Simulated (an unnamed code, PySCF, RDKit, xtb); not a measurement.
# C4H7AlO2: ranking a sample of isomers, part 2 of 2

Which of a sample of isomers of C4H7AlO2 is the most stable in the gas at 298.15 K, and what are its properties? The sample is small against all isomers, and the most stable one of this formula need not be in it.

xtb, the unnamed code and PySCF; isolated molecules.

## Step 11: c942d at MP2/def2-TZVPP

input.yaml reads:

```yaml
crystal:
  periodic: [false, false, false]
  atoms:
    - symbol: C
      position_ang: [1.405059, -2.874581, 0.695871]
    - symbol: C
      position_ang: [-1.214276, 0.638002, -0.486019]
    - symbol: C
      position_ang: [-1.860601, -0.576124, -0.221355]
    - symbol: C
      position_ang: [0.124267, 0.676746, -0.896724]
    - symbol: Al
      position_ang: [0.423483, -2.145303, -0.836013]
    - symbol: O
      position_ang: [-1.337214, -1.730335, -0.317206]
    - symbol: O
      position_ang: [0.875549, -0.333617, -1.070146]
    - symbol: H
      position_ang: [1.919747, -3.820602, 0.457389]
    - symbol: H
      position_ang: [0.731207, -3.076461, 1.547246]
    - symbol: H
      position_ang: [2.173630, -2.167795, 1.055629]
    - symbol: H
      position_ang: [0.368886, -2.828971, -2.264821]
    - symbol: H
      position_ang: [-1.764347, 1.571591, -0.370729]
    - symbol: H
      position_ang: [-2.916582, -0.550840, 0.101190]
    - symbol: H
      position_ang: [0.586942, 1.660611, -1.090919]
basis:
  gaussian:
    orbitals: def2-TZVPP
correlation:
  method: mp2
  frozen_orbitals: {Al: 5, H: 0, O: 1, C: 1}
```

Command:

```sh
dft run input.yaml --threads 2 --pin off --max-ram 5220MiB --events-out events.jsonl --progress --plain --runs-dir runs
```

What it wrote (excerpt; [...] marks lines left out):

```text
Warning: RAYON_NUM_THREADS=2 ignored (pool sized by the plan → 2); use --threads N
Functional definition: HF
  name "HF"
[...]
1964 factors; integrals over basis functions are off by at most 1.1e-3 eV
[...]
mean field -14895.67735104 eV, -547.4060459980 hartree, gradient 1.6e-6 eV, S^2 0.000000; 0 other end points of the search recorded, 0 dependent functions left out
11 core orbitals not correlated: weight in the atoms' cores, before any rotation towards them, 1.000 or more for the frozen orbitals, at most 0.000 for the correlated occupied ones
reference -14895.67735104 eV, -547.4060459980 hartree; 19, 19 occupied and 296, 296 virtual orbitals, 1964 factors
second order -32.29283221 eV of doubles, -0.00000000 eV of singles
Total energy: -14927.97018325 eV, -548.5927856928 hartree
```

It took 11 s on 2 threads of Intel Xeon 6975P-C (Granite Rapids), shared host; peak memory 1.1 GiB.

## Step 12: c377c at CCSD(T)/def2-SVP

input.yaml reads:

```yaml
crystal:
  periodic: [false, false, false]
  atoms:
    - symbol: C
      position_ang: [1.239610, -1.898543, 1.084141]
    - symbol: C
      position_ang: [2.246333, -1.296522, 0.441493]
    - symbol: C
      position_ang: [-1.738561, 1.566883, -2.547729]
    - symbol: C
      position_ang: [-0.714082, 1.651735, -1.691796]
    - symbol: Al
      position_ang: [-1.094004, -0.417183, 0.275317]
    - symbol: O
      position_ang: [-0.064997, -1.550050, 1.025835]
    - symbol: O
      position_ang: [-0.372944, 0.728782, -0.770453]
    - symbol: H
      position_ang: [1.413766, -2.762526, 1.737819]
    - symbol: H
      position_ang: [3.264535, -1.668676, 0.565984]
    - symbol: H
      position_ang: [2.078808, -0.436092, -0.211887]
    - symbol: H
      position_ang: [-2.619378, -0.469209, 0.603425]
    - symbol: H
      position_ang: [-2.410082, 0.703494, -2.562943]
    - symbol: H
      position_ang: [-1.917868, 2.370925, -3.262991]
    - symbol: H
      position_ang: [-0.038641, 2.517125, -1.701174]
basis:
  gaussian:
    orbitals: def2-SVP
correlation:
  method: ccsd_t
  frozen_orbitals: {Al: 5, H: 0, O: 1, C: 1}
```

Command:

```sh
dft run input.yaml --threads 2 --pin off --max-ram 5220MiB --events-out events.jsonl --progress --plain --runs-dir runs
```

What it wrote (excerpt; [...] marks lines left out):

```text
Warning: RAYON_NUM_THREADS=2 ignored (pool sized by the plan → 2); use --threads N
[... 2 set-up lines as earlier in the session ...]
[...]
1360 factors; integrals over basis functions are off by at most 1.5e-3 eV
[...]
mean field -14882.82588138 eV, -546.9337631990 hartree, gradient 2.4e-6 eV, S^2 0.000000; 0 other end points of the search recorded, 0 dependent functions left out
11 core orbitals not correlated: weight in the atoms' cores, before any rotation towards them, 1.000 or more for the frozen orbitals, at most 0.000 for the correlated occupied ones
reference -14882.82588138 eV, -546.9337631990 hartree; 19, 19 occupied and 107, 107 virtual orbitals, 1360 factors
second order -25.84850046 eV of doubles, -0.00000000 eV of singles
cycle   1  -26.45964529 eV  change   -6.1e-1 eV  update   1.3e-1
[...]
cycle   9  -27.40050738 eV  change   -3.5e-5 eV  update   4.4e-5
perturbative correction -0.86715287 eV, -0.0318672801 hartree
Total energy: -14911.09354162 eV, -547.9725805523 hartree
```

Wall time 14 s (2 threads of Intel Xeon 6975P-C (Granite Rapids), shared host); peak memory 1 GiB.

## Step 13: Putting it together

Energies in kcal/mol from c942d; G adds the thermal terms to the CCSD(T)/def2-SVP + MP2/def2-TZVPP - MP2/def2-SVP energy. The columns left of the relaxed level are at the tight-binding geometries.

| label | SMILES | spin | GFN2-xTB | HF/STO-3G | r2SCAN-D4/def2-SVP | B3LYP-D3(BJ)/def2-SVP | HF/def2-SVP | MP2/def2-SVP | CCSD(T)/def2-SVP + MP2/def2-TZVPP - MP2/def2-SVP | G | share at equilibrium | T1 |
| --- | --- | --- | --- | --- | --- | --- | --- | --- | --- | --- | --- | --- |
| c942d | [CH3][AlH]1[O][CH][CH][CH][O]1 ‡ | singlet | 0.0 | 0.0 | 0.0 | 0.0 | 0.0 | 0.0 | 0.0 | 0.0 | 100.0 % | 0.018 |
| c377c | [CH2][CH][O][AlH][O][CH][CH2] ‡ | singlet | -11.5 | 68.9 | 32.7 | 26.3 | 21.7 | 24.4 | 17.9 | 18.5 | < 0.1 % | 0.015 |
| c942c | [CH3][AlH][O][CH][CH][CH][O] ‡ | singlet | 26.9 | 60.6 | 40.4 | 38.0 | 43.9 | 38.2 | 35.8 | 34.1 | < 0.1 % | 0.017 |

‡ marks the bonded skeleton alone, with all bonds drawn single: no Lewis structure was assigned that passes a check against the bond lengths.

Lowest found: c942d, `[CH3][AlH]1[O][CH][CH][CH][O]1` ‡, a singlet. Bond lengths: C2–C3 1.401 Å, C2–C4 1.401 Å, C1–Al5 1.960 Å, C3–O6 1.271 Å, Al5–O6 1.882 Å, C4–O7 1.271 Å, Al5–O7 1.882 Å, C1–H8 1.103 Å, C1–H9 1.104 Å, C1–H10 1.104 Å, Al5–H11 1.585 Å, C2–H12 1.090 Å, C3–H13 1.104 Å, C4–H14 1.104 Å. Some angles: C2–C3–O6 125.7°, C3–C2–C4 121.4°, C2–C4–O7 125.7°, C1–Al5–O6 109.6°, C1–Al5–O7 109.6°, O6–Al5–O7 92.7°, C3–O6–Al5 127.3°, C4–O7–Al5 127.3°, C2–C3–H13 118.5°, O6–C3–H13 115.9°.

```xyz
14

C     1.4051   -2.8746    0.6959
C    -1.2143    0.6380   -0.4860
C    -1.8606   -0.5761   -0.2214
C     0.1243    0.6767   -0.8967
Al    0.4235   -2.1453   -0.8360
O    -1.3372   -1.7303   -0.3172
O     0.8755   -0.3336   -1.0701
H     1.9197   -3.8206    0.4574
H     0.7312   -3.0765    1.5472
H     2.1736   -2.1678    1.0556
H     0.3689   -2.8290   -2.2648
H    -1.7643    1.5716   -0.3707
H    -2.9166   -0.5508    0.1012
H     0.5869    1.6606   -1.0909
```

‡ marks the bonded skeleton alone, with all bonds drawn single: no Lewis structure was assigned that passes a check against the bond lengths.

## Step 14: Density, orbitals and dipole (PBE0/def2-SVPD)

input.yaml reads:

```yaml
crystal:
  periodic: [false, false, false]
  atoms:
    - symbol: C
      position_ang: [1.405059, -2.874581, 0.695871]
    - symbol: C
      position_ang: [-1.214276, 0.638002, -0.486019]
    - symbol: C
      position_ang: [-1.860601, -0.576124, -0.221355]
    - symbol: C
      position_ang: [0.124267, 0.676746, -0.896724]
    - symbol: Al
      position_ang: [0.423483, -2.145303, -0.836013]
    - symbol: O
      position_ang: [-1.337214, -1.730335, -0.317206]
    - symbol: O
      position_ang: [0.875549, -0.333617, -1.070146]
    - symbol: H
      position_ang: [1.919747, -3.820602, 0.457389]
    - symbol: H
      position_ang: [0.731207, -3.076461, 1.547246]
    - symbol: H
      position_ang: [2.173630, -2.167795, 1.055629]
    - symbol: H
      position_ang: [0.368886, -2.828971, -2.264821]
    - symbol: H
      position_ang: [-1.764347, 1.571591, -0.370729]
    - symbol: H
      position_ang: [-2.916582, -0.550840, 0.101190]
    - symbol: H
      position_ang: [0.586942, 1.660611, -1.090919]
basis:
  gaussian:
    orbitals: def2-SVPD
total_charge: 0
hamiltonian:
  xc: pbe0
output:
  forces: true
  orbitals: {seedname: orbitals}
```

Command:

```sh
dft run input.yaml --threads 2 --pin off --max-ram 5220MiB --events-out events.jsonl --progress --plain --runs-dir runs
```

What it wrote (excerpt; [...] marks lines left out):

```text
Warning: RAYON_NUM_THREADS=2 ignored (pool sized by the plan → 2); use --threads N
Functional definition: PBE0
  name "PBE0"
[...]
1739 factors; their error is unknown
[...]
mean field -14934.82607508 eV, -548.8447350703 hartree, gradient 4.1e-5 eV, S^2 0.000000; 0 other end points of the search recorded, 0 dependent functions left out
[...]
reference -14934.82612120 eV, -548.8447367654 hartree; 30, 30 occupied and 176, 176 virtual orbitals, 1739 factors
[...]
Atom 9 at     2.173630    -2.167795     1.055629 Å, force    -0.037646    -0.050326    -0.010854 eV/Å
Atom 10 at     0.368886    -2.828971    -2.264821 Å, force     0.000137    -0.024096    -0.044183 eV/Å
Atom 11 at    -1.764347     1.571591    -0.370729 Å, force     0.019051    -0.032124    -0.003710 eV/Å
Atom 12 at    -2.916582    -0.550840     0.101190 Å, force     0.072465    -0.001938    -0.023914 eV/Å
Atom 13 at     0.586942     1.660611    -1.090919 Å, force    -0.032395    -0.068113     0.011804 eV/Å
Dipole moment:    -0.385786     0.706033     0.175982 e Å
```

It took 6.9 s on 2 threads of Intel Xeon 6975P-C (Granite Rapids), shared host; peak memory 0.66 GiB.

## Step 15: Electronic excitations (TD-PBE0/def2-SVPD)

An in-house driver calls PySCF's response routines at TD-PBE0/def2-SVPD; it has no typed input.

What it wrote:

```text
coarse grid: 12480 points
cycle   1  E = -548.5893488601  dE =  8.413e-01  |g| = 9.018e-01  |ddm| = 5.406e+00
cycle   2  E = -548.1716982460  dE =  4.177e-01  |g| = 1.707e+00  |ddm| = 3.262e+00
cycle   3  E = -548.7472594874  dE = -5.756e-01  |g| = 2.069e-01  |ddm| = 2.511e+00
cycle   4  E = -548.7573042293  dE = -1.004e-02  |g| = 6.124e-02  |ddm| = 4.116e-01
cycle   5  E = -548.7582052597  dE = -9.010e-04  |g| = 1.094e-02  |ddm| = 9.804e-02
cycle   6  E = -548.7582341846  dE = -2.892e-05  |g| = 2.570e-03  |ddm| = 2.424e-02
cycle   7  E = -548.7582356703  dE = -1.486e-06  |g| = 5.196e-04  |ddm| = 4.840e-03
final grid: 116744 points
cycle   8  E = -548.8447643762  dE = -1.080e-05  |g| = 1.166e-02  |ddm| = 1.161e-01
cycle   9  E = -548.8447051183  dE =  5.926e-05  |g| = 2.079e-02  |ddm| = 4.239e-02
cycle  10  E = -548.8447915329  dE = -8.641e-05  |g| = 1.943e-03  |ddm| = 2.818e-02
cycle  11  E = -548.8447924609  dE = -9.280e-07  |g| = 1.630e-04  |ddm| = 2.854e-03
cycle  12  E = -548.8447924672  dE = -6.288e-09  |g| = 6.652e-05  |ddm| = 4.387e-04
cycle  13  E = -548.8447924683  dE = -1.160e-09  |g| = 1.325e-05  |ddm| = 1.424e-04
cycle  14  E = -548.8447924683  dE = -3.820e-11  |g| = 6.250e-06  |ddm| = 3.500e-05
converged SCF energy = -548.8447924683

Static polarisability (au): isotropic 80.066, principal 64.974 83.675 91.549

Singlet excitations
state   eV       nm        f      main configurations
  1   3.7284    332.5   0.01317   H->L 0.97
  2   4.4001    281.8   0.00113   H-2->L 0.99
  3   5.1026    243.0   0.14467   H-1->L 0.89
  4   5.2918    234.3   0.02372   H-3->L 0.85
  5   6.1623    201.2   0.00064   H-5->L 0.88
  6   6.5384    189.6   0.00807   H->L+1 0.95
  7   6.8247    181.7   0.00881   H->L+3 0.96
  8   7.0051    177.0   0.00172   H-4->L 0.92

Triplet excitations (Tamm-Dancoff, eV): 2.8028 4.0206 4.0896
```

The roots found:

```csv
excited state,energy (eV),strength
1,3.728,0.0132
2,4.400,0.0011
3,5.103,0.1447
4,5.292,0.0237
5,6.162,0.0006
6,6.538,0.0081
7,6.825,0.0088
8,7.005,0.0017
```

## Step 16: NMR shieldings (GIAO PBE0/pcSseg-1)

An in-house driver calls PySCF's response routines at GIAO PBE0/pcSseg-1; it has no typed input.

What it wrote:

```text
coarse grid: 12480 points
cycle   1  E = -548.8544164242  dE =  8.970e-01  |g| = 9.413e-01  |ddm| = 3.349e+00
cycle   2  E = -548.4390602798  dE =  4.154e-01  |g| = 1.743e+00  |ddm| = 1.957e+00
cycle   3  E = -549.0169327907  dE = -5.779e-01  |g| = 2.193e-01  |ddm| = 1.501e+00
cycle   4  E = -549.0279034896  dE = -1.097e-02  |g| = 6.205e-02  |ddm| = 2.254e-01
cycle   5  E = -549.0287903977  dE = -8.869e-04  |g| = 1.239e-02  |ddm| = 5.108e-02
cycle   6  E = -549.0288243632  dE = -3.397e-05  |g| = 2.934e-03  |ddm| = 1.144e-02
cycle   7  E = -549.0288261668  dE = -1.804e-06  |g| = 5.271e-04  |ddm| = 2.865e-03
final grid: 116744 points
cycle   8  E = -549.0878992656  dE = -6.835e-06  |g| = 1.283e-02  |ddm| = 2.059e-02
cycle   9  E = -549.0878304763  dE =  6.879e-05  |g| = 2.292e-02  |ddm| = 2.230e-02
cycle  10  E = -549.0879297615  dE = -9.929e-05  |g| = 2.005e-03  |ddm| = 1.617e-02
cycle  11  E = -549.0879306978  dE = -9.363e-07  |g| = 2.295e-04  |ddm| = 1.822e-03
cycle  12  E = -549.0879307096  dE = -1.185e-08  |g| = 7.049e-05  |ddm| = 2.810e-04
cycle  13  E = -549.0879307108  dE = -1.129e-09  |g| = 1.431e-05  |ddm| = 6.519e-05
cycle  14  E = -549.0879307108  dE = -4.843e-11  |g| = 6.039e-06  |ddm| = 1.922e-05
converged SCF energy = -549.0879307108

GIAO shielding tensors (ppm)
atom      isotropic    diamagn.    paramagn.     s11        s22        s33       span
  0 C      194.608     252.639     -58.031    188.800    196.236    198.787      9.986
  1 C       75.511     262.390    -186.879    -39.031    118.726    146.838    185.869
  2 C       -6.693     247.081    -253.774   -109.404    -18.244    107.571    216.975
  3 C       -6.691     248.168    -254.859   -109.403    -18.244    107.572    216.975
  4 Al     426.967     795.665    -368.698    352.096    375.665    553.141    201.045
  5 O        7.737     399.180    -391.443   -201.940   -127.375    352.527    554.467
  6 O        7.741     399.486    -391.745   -201.928   -127.374    352.526    554.453
  7 H       31.677      27.528       4.150     27.895     28.021     39.116     11.221
  8 H       31.796      30.723       1.073     27.597     29.331     38.460     10.863
  9 H       31.796      31.771       0.025     27.597     29.330     38.461     10.864
 10 H       26.927      28.721      -1.794     24.194     24.621     31.965      7.771
 11 H       25.771      32.037      -6.266     24.434     25.771     27.108      2.674
 12 H       23.121      27.633      -4.512     20.403     23.965     24.995      4.591
 13 H       23.121      29.354      -6.233     20.403     23.965     24.995      4.591
```

Isotropic shieldings (absolute, not shifts):

```
atoms  shielding (ppm)
   C1            194.6
   C2             75.5
   C3             -6.7
   C4             -6.7
  Al5            427.0
   O6              7.7
   O7              7.7
   H8            31.68
   H9            31.80
  H10            31.80
  H11            26.93
  H12            25.77
  H13            23.12
  H14            23.12
```

## Step 17: The cation at the same geometry (PBE0/def2-SVPD)

input.yaml reads:

```yaml
crystal:
  periodic: [false, false, false]
  atoms:
    - {symbol: C, position_ang: [1.405059, -2.874581, 0.695871]}
    - {symbol: C, position_ang: [-1.214276, 0.638002, -0.486019]}
    - {symbol: C, position_ang: [-1.860601, -0.576124, -0.221355]}
    - {symbol: C, position_ang: [0.124267, 0.676746, -0.896724]}
    - {symbol: Al, position_ang: [0.423483, -2.145303, -0.836013]}
    - {symbol: O, position_ang: [-1.337214, -1.730335, -0.317206]}
    - {symbol: O, position_ang: [0.875549, -0.333617, -1.070146]}
    - {symbol: H, position_ang: [1.919747, -3.820602, 0.457389]}
    - {symbol: H, position_ang: [0.731207, -3.076461, 1.547246]}
    - {symbol: H, position_ang: [2.173630, -2.167795, 1.055629]}
    - {symbol: H, position_ang: [0.368886, -2.828971, -2.264821]}
    - {symbol: H, position_ang: [-1.764347, 1.571591, -0.370729]}
    - {symbol: H, position_ang: [-2.916582, -0.550840, 0.101190]}
    - {symbol: H, position_ang: [0.586942, 1.660611, -1.090919]}
basis:
  gaussian:
    orbitals: def2-SVPD
total_charge: 1
magnetization:
  spin_polarized: true
  initial_magnetization: 1
hamiltonian:
  xc: pbe0
```

Command:

```sh
dft run input.yaml --threads 2 --pin off --max-ram 5220MiB --events-out events.jsonl --progress --plain --runs-dir runs
```

What it wrote (excerpt; [...] marks lines left out):

```text
Warning: RAYON_NUM_THREADS=2 ignored (pool sized by the plan → 2); use --threads N
[... 2 set-up lines as earlier in the session ...]
[...]
1739 factors; their error is unknown
[...]
mean field -14925.85697414 eV, -548.5151266903 hartree, gradient 5.3e-5 eV, S^2 0.766966; 0 other end points of the search recorded, 0 dependent functions left out
reference -14925.85701782 eV, -548.5151282956 hartree; 30, 29 occupied and 176, 177 virtual orbitals, 1739 factors
Total energy: -14925.85701782 eV, -548.5151282956 hartree
```

Run time: 9.6 s. Hardware: 2 threads of Intel Xeon 6975P-C (Granite Rapids), shared host; peak memory 0.83 GiB.

Difference from the parent: 8.97 eV.

## Step 18: The anion at the same geometry (PBE0/def2-SVPD)

input.yaml: that of step 17 with these lines changed.

```diff
@@ -20,3 +20,2 @@
     orbitals: def2-SVPD
-total_charge: 1
 magnetization:
@@ -26 +25,4 @@
   xc: pbe0
+total_charge: -1
+scf:
+  lower_state_search: "off"
```

Command:

```sh
dft run input.yaml --threads 2 --pin off --max-ram 5220MiB --events-out events.jsonl --progress --plain --runs-dir runs
```

What it wrote (excerpt; [...] marks lines left out):

```text
Warning: RAYON_NUM_THREADS=2 ignored (pool sized by the plan → 2); use --threads N
[... 2 set-up lines as earlier in the session ...]
[...]
1739 factors; their error is unknown
[...]
mean field -14935.41145955 eV, -548.8662475528 hartree, gradient 2.8e-6 eV, S^2 0.775486; 0 other end points of the search recorded, 0 dependent functions left out
reference -14935.41150699 eV, -548.8662492964 hartree; 31, 30 occupied and 175, 176 virtual orbitals, 1739 factors
Total energy: -14935.41150699 eV, -548.8662492964 hartree
Checks for a lower state left out: stability, starts, cluster_reference, orbital_swaps, neighbouring_geometries, increment
```

Wall time 7.8 s (2 threads of Intel Xeon 6975P-C (Granite Rapids), shared host); peak memory 0.74 GiB.

Parent less the species with the added electron: 0.59 eV.

## Step 19: The triplet at the same geometry (PBE0/def2-SVPD)

input.yaml: that of step 18 with these lines changed.

```diff
@@ -22,7 +22,4 @@
   spin_polarized: true
-  initial_magnetization: 1
+  initial_magnetization: 2
 hamiltonian:
-  xc: pbe0
-total_charge: -1
-scf:
-  lower_state_search: "off"
+  xc: {name: PBE0}
```

Command:

```sh
dft run input.yaml --threads 2 --pin off --max-ram 5220MiB --events-out events.jsonl --progress --plain --runs-dir runs
```

What it wrote (excerpt; [...] marks lines left out):

```text
Warning: RAYON_NUM_THREADS=2 ignored (pool sized by the plan → 2); use --threads N
[... 2 set-up lines as earlier in the session ...]
[...]
1739 factors; their error is unknown
[...]
mean field -14932.00469082 eV, -548.7410511112 hartree, gradient 2.3e-5 eV, S^2 2.006936; 2 other end points of the search recorded, 0 dependent functions left out
reference -14932.00473681 eV, -548.7410528014 hartree; 31, 29 occupied and 175, 177 virtual orbitals, 1739 factors
Total energy: -14932.00473681 eV, -548.7410528014 hartree
```

It took 14 s on 2 threads of Intel Xeon 6975P-C (Granite Rapids), shared host; peak memory 0.84 GiB.

It lies 2.82 eV above the singlet.

## Step 20: Summary of results

This closing draws on all 2 parts.

| quantity | value |
| --- | --- |
| lowest structure found | [CH3][AlH]1[O][CH][CH][CH][O]1 ‡, singlet |
| next finalist | [CH2][CH][O][AlH][O][CH][CH2] ‡, singlet, 18.5 kcal/mol higher in G |
| share at equilibrium, among the finalists | 100.0 % |
| funnel | 12 starts, 11 minima at GFN2-xTB, 7 screening runs, 2 rescued, 3 relaxed, 3 ranked |
| dipole moment (PBE0/def2-SVPD) | 3.96 D |
| HOMO energy (PBE0/def2-SVPD) | -7.16 eV |
| LUMO energy (PBE0/def2-SVPD) | -2.47 eV |
| HOMO–LUMO gap (PBE0/def2-SVPD) | 4.69 eV |
| lowest excitation (TD-PBE0/def2-SVPD) | 3.73 eV (f = 0.013) |
| strongest of the states computed, same level | 5.10 eV (f = 0.145) |
| lowest triplet excitation, same level, Tamm-Dancoff | 2.80 eV |
| vertical ionisation energy | 8.97 eV |
| vertical electron affinity | 0.59 eV |
| vertical triplet less singlet | +2.82 eV |

In words: The search ends on `[CH3][AlH]1[O][CH][CH][CH][O]1` ‡. The margin of 18.5 kcal/mol over the next finalist is beyond the usual error of the last level; it says nothing of structures that weren't ranked. HF/STO-3G, r2SCAN-D4/def2-SVP, B3LYP-D3(BJ)/def2-SVP, HF/def2-SVP and MP2/def2-SVP already put its bonding pattern lowest among the structures in one piece; GFN2-xTB favours the singlet [CH2][CH][O][AlH][O][CH][CH2] ‡ (c377b, not a finalist). 3 minima inside the window were never screened. Lowest found is not proven lowest: the search is finite, and each finalist counts with one conformer. Only 3 drawn patterns were tried, so whole families of isomers are missing, and the result ranks this sample alone. The lowest isomer need not be the one that is made and kept in a bottle, which depends on barriers.

‡ marks the bonded skeleton alone, with all bonds drawn single: no Lewis structure was assigned that passes a check against the bond lengths.
